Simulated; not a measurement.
# Mo3Ir: the cost of one run

All numbers are computed with an electronic-structure code, driven from Python. Level of theory: DFT revPBE, plane waves, PAW.

### Step 1. The structure

Mo3Ir Pm-3n: The structure is cubic, space group Pm-3n (No. 223). Conventional cell: a = 5.003 Å, b = 5.003 Å, c = 5.003 Å, α = 90.00°, β = 90.00°, γ = 90.00°. Mo (site symmetry -4m2) has 2 Mo at 2.50 Å and 4 Ir at 2.80 Å as nearest neighbours. Around Ir (site symmetry m-3) lie 12 Mo at 2.80 Å.

Mo Im-3m: Symmetry: Im-3m, No. 229, cubic system. The conventional cell has a = 3.147 Å, b = 3.147 Å, c = 3.147 Å, α = 90.00°, β = 90.00°, γ = 90.00°. Around Mo (site symmetry m-3m) lie 8 Mo at 2.73 Å.

Ir Fm-3m: The structure is cubic, space group Fm-3m (No. 225). The conventional cell has a = 3.831 Å, b = 3.831 Å, c = 3.831 Å, α = 90.00°, β = 90.00°, γ = 90.00°. Around Ir (site symmetry m-3m) lie 12 Ir at 2.71 Å.

The script holds or builds the structure itself.

### Step 2. The script

The input, formation.py:

```python
"""Formation energy of Mo3Ir from the elements, after relaxing atoms and volume at fixed cell shape."""

from collections import Counter
import warnings

import dft as az
import numpy as np

PHASES = {
    "Mo3Ir": (
        [(5.00278, 0.0, 0.0), (0.0, 5.00278, 0.0), (0.0, 0.0, 5.00278)],
        [
            ("Mo", (0.5, 0.25, 0.0)),
            ("Mo", (0.5, 0.75, 0.0)),
            ("Mo", (0.25, 0.0, 0.5)),
            ("Mo", (0.75, 0.0, 0.5)),
            ("Mo", (0.0, 0.5, 0.25)),
            ("Mo", (0.0, 0.5, 0.75)),
            ("Ir", (0.5, 0.5, 0.5)),
            ("Ir", (0.0, 0.0, 0.0)),
        ],
    ),
    "Mo": (
        [(-1.57342, 1.57342, 1.57342), (1.57342, -1.57342, 1.57342), (1.57342, 1.57342, -1.57342)],
        [
            ("Mo", (0.0, 0.0, 0.0)),
        ],
    ),
    "Ir": (
        [(0.0, 1.9156, 1.9156), (1.9156, 0.0, 1.9156), (1.9156, 1.9156, 0.0)],
        [
            ("Ir", (0.0, 0.0, 0.0)),
        ],
    ),
}


def build(vectors, sites):
    crystal = az.Crystal(lattice=az.Lattice.of(vectors))
    for symbol, position in sites:
        crystal = crystal.atom(symbol, position)
    return crystal


def solve(name, crystal):
    calc = (
        crystal.calculation()
        .functional("revpbe")
        .basis(320, density_ratio=6)
        .accuracy("medium")
        .mixing("broyden", preconditioner="local_kerker")
        .scf(tolerance=1e-05)
        .kpoints(spacing=0.3)
        .occupations("fermi_dirac", width=0.05)
        .stress()
    )
    calc = calc.relax(force_tolerance=0.01, fix_cell=["shape"])
    return calc.run(threads=1)


def counts(outcome):
    return Counter(site.symbol for site in outcome.lattice.sites)

def formation_energy(outcome, mu):
    n = counts(outcome)
    return (outcome.report["energy_sigma0_ev"] - sum(k * mu[element] for element, k in n.items())) / sum(n.values())


def volume_per_atom(outcome):
    return abs(np.linalg.det(outcome.lattice.cell_ang)) / len(outcome.lattice.sites)


def main() -> None:
    warnings.simplefilter("ignore", az.DeckWarning)

    phases = {name: build(*cell) for name, cell in PHASES.items()}

    done = {}
    for name, crystal in phases.items():
        done[name] = solve(name, crystal)
        print(f"{name}: {done[name].report['energy_sigma0_ev']:.4f} eV, {len(done[name].lattice.sites)} atoms")

    # energy of one atom in its reference phase
    references = {"Mo": "Mo", "Ir": "Ir"}
    mu = {element: done[name].report["energy_sigma0_ev"] / len(done[name].lattice.sites) for element, name in references.items()}

    target = done["Mo3Ir"]
    heat = formation_energy(target, mu)
    for element, value in mu.items():
        print(f"mu({element}) = {value:.4f} eV from {references[element]}, {volume_per_atom(done[references[element]]):.2f} A^3/atom")
    print(f"formation energy of Mo3Ir: {heat:.4f} eV/atom = {96.4853 * heat:.1f} kJ/mol of atoms")


if __name__ == "__main__":
    main()
```

### Step 3. What the engine is handed

The package turns the script's settings into the engine's input (first run):

```yaml
crystal:
  lattice:
    - [5.00278, 0.0, 0.0]
    - [0.0, 5.00278, 0.0]
    - [0.0, 0.0, 5.00278]
  atoms:
    - { symbol: Mo, position: [0.5, 0.25, 0.0] }
    - { symbol: Mo, position: [0.5, 0.75, 0.0] }
    - { symbol: Mo, position: [0.25, 0.0, 0.5] }
    - { symbol: Mo, position: [0.75, 0.0, 0.5] }
    - { symbol: Mo, position: [0.0, 0.5, 0.25] }
    - { symbol: Mo, position: [0.0, 0.5, 0.75] }
    - { symbol: Ir, position: [0.5, 0.5, 0.5] }
    - { symbol: Ir, position: [0.0, 0.0, 0.0] }
accuracy: medium
basis:
  ecutwfc: 320.0
  ecutrho_ratio: 6
kpoints:
  mp_grid:
    kspacing: 0.3
hamiltonian:
  xc: revpbe
scf:
  convergence:
    dr2_threshold: 1.0e-05
  mixing:
    algorithm: broyden
    preconditioner: local_kerker
  occupations:
    method: fermi_dirac
    width: 0.05
relax:
  f_tol: 0.01
  cell:
    fix: [shape]
output:
  stress: true
```

### Step 4. Running it

Launch:

```console
$ python formation.py
```

Q: Estimate wall time and peak memory on 1 thread of Arm Neoverse V2, shared host.

About 16 s, with a peak of 0.47 GiB.
